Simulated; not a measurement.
# C2H4BNO: comparison of dispersion corrections, by script

Aim: a comparison of dispersion corrections, for C2H4BNO, run from a script. SMILES: N=C1BCO1.

Program: an electronic-structure code, driven from Python. The levels of theory stand in the script. These are calculated values, not measurements.

## Step 1: Starting point

Bond lengths: N1–C2 1.269 Å, C2–B3 1.601 Å, B3–C4 1.511 Å, C2–O5 1.422 Å, C4–O5 1.356 Å, N1–H6 1.090 Å, B3–H7 1.148 Å, C4–H8 1.086 Å, C4–H9 1.189 Å. Angles: N1–C2–B3 134.9°, N1–C2–O5 133.3°, B3–C2–O5 91.8°, C2–N1–H6 120.3°, C2–B3–C4 78.9°, C2–B3–H7 138.6°, C4–B3–H7 141.9°, B3–C4–O5 98.5°, B3–C4–H8 114.3°, B3–C4–H9 108.2°, O5–C4–H8 114.4°, O5–C4–H9 107.4°, H8–C4–H9 112.9°, C2–O5–C4 90.7°.

No structure file is read: the coordinates are typed or built in the script.

## Step 2: The code

Contents of disp_c2h4bno.py:

```python
"""Size of D3 and D4 in C2H4BNO."""

import dft as az

c2h4bno = (
    az.Crystal.molecule()
    .atom("N", (0.8183, 1.9409, 0.1382))
    .atom("C", (0.3484, 0.7664, 0.2444))
    .atom("B", (-0.351, -0.265, -0.7601))
    .atom("C", (-0.2094, -1.116, 0.4805))
    .atom("O", (0.3157, -0.1781, 1.307))
    .atom("H", (0.6927, 2.5021, -0.7878))
    .atom("H", (-0.639, -0.326, -1.8692))
    .atom("H", (0.412, -1.9968, 0.3491))
    .atom("H", (-1.2991, -1.374, 0.8807))
)

calc = c2h4bno.calculation().basis(gaussian="def2-SVP")
for name in ["revpbe", "r2scan"]:
    for correction in ("d3bj", "d4"):
        rep = calc.functional(name, dispersion=correction).run(threads=1).report
        print(f"{name:8s} {correction:5s} total {rep['free_energy_ev']:.5f} eV, of which dispersion {1000 * rep['dispersion']['energy']['ev']:.2f} meV")
```

## Step 3: Launch

Command:

```
> python disp_c2h4bno.py
```

Standard output:

```text
revpbe   d3bj  total -6343.38633 eV, of which dispersion -404.28 meV
revpbe   d4    total -6343.53393 eV, of which dispersion -551.88 meV
DeckWarning: the engine holds no damping parameters fitted to this dispersion correction and functional, so the run takes those fitted to r2scan beside the three-body term, which d3bj leaves out (hamiltonian.dispersion, under Limitations)
r2scan   d3bj  total -6340.98309 eV, of which dispersion -41.65 meV
r2scan   d4    total -6340.97952 eV, of which dispersion -38.08 meV
```

(Warnings from the package without file and line.)

Wall time 13 s (1 thread of Arm Neoverse V1, shared host); peak memory 0.19 GiB.

## Step 4: What each run gave

One row for each of the 4 runs:

```tsv
run	functional	dispersion	energy (eV)	SCF cycles	CPU time (s)
1	revpbe	d3bj	-6343.3863	19	2.2
2	revpbe	d4	-6343.5339	19	2.2
3	r2scan	d3bj	-6340.9831	17	4.1
4	r2scan	d4	-6340.9795	17	4
```

Totals hang on method, basis and potentials, so only like runs compare.

## Step 5: What came out

```
         quantity                  value
dispersion energy  -551.88 to -38.08 meV
    runs compared                      4
```

The dispersion term depends on the functional it is damped for, so it isn't a property of the molecule alone. All 4 runs converged (17 to 19 cycles). The geometry is a force-field or estimated start, not a minimum of this method, and the basis set is short of its limit. D4 holds the three-body term, and d3bj doesn't. A dispersion term here runs with damping parameters fitted for another variant or functional.
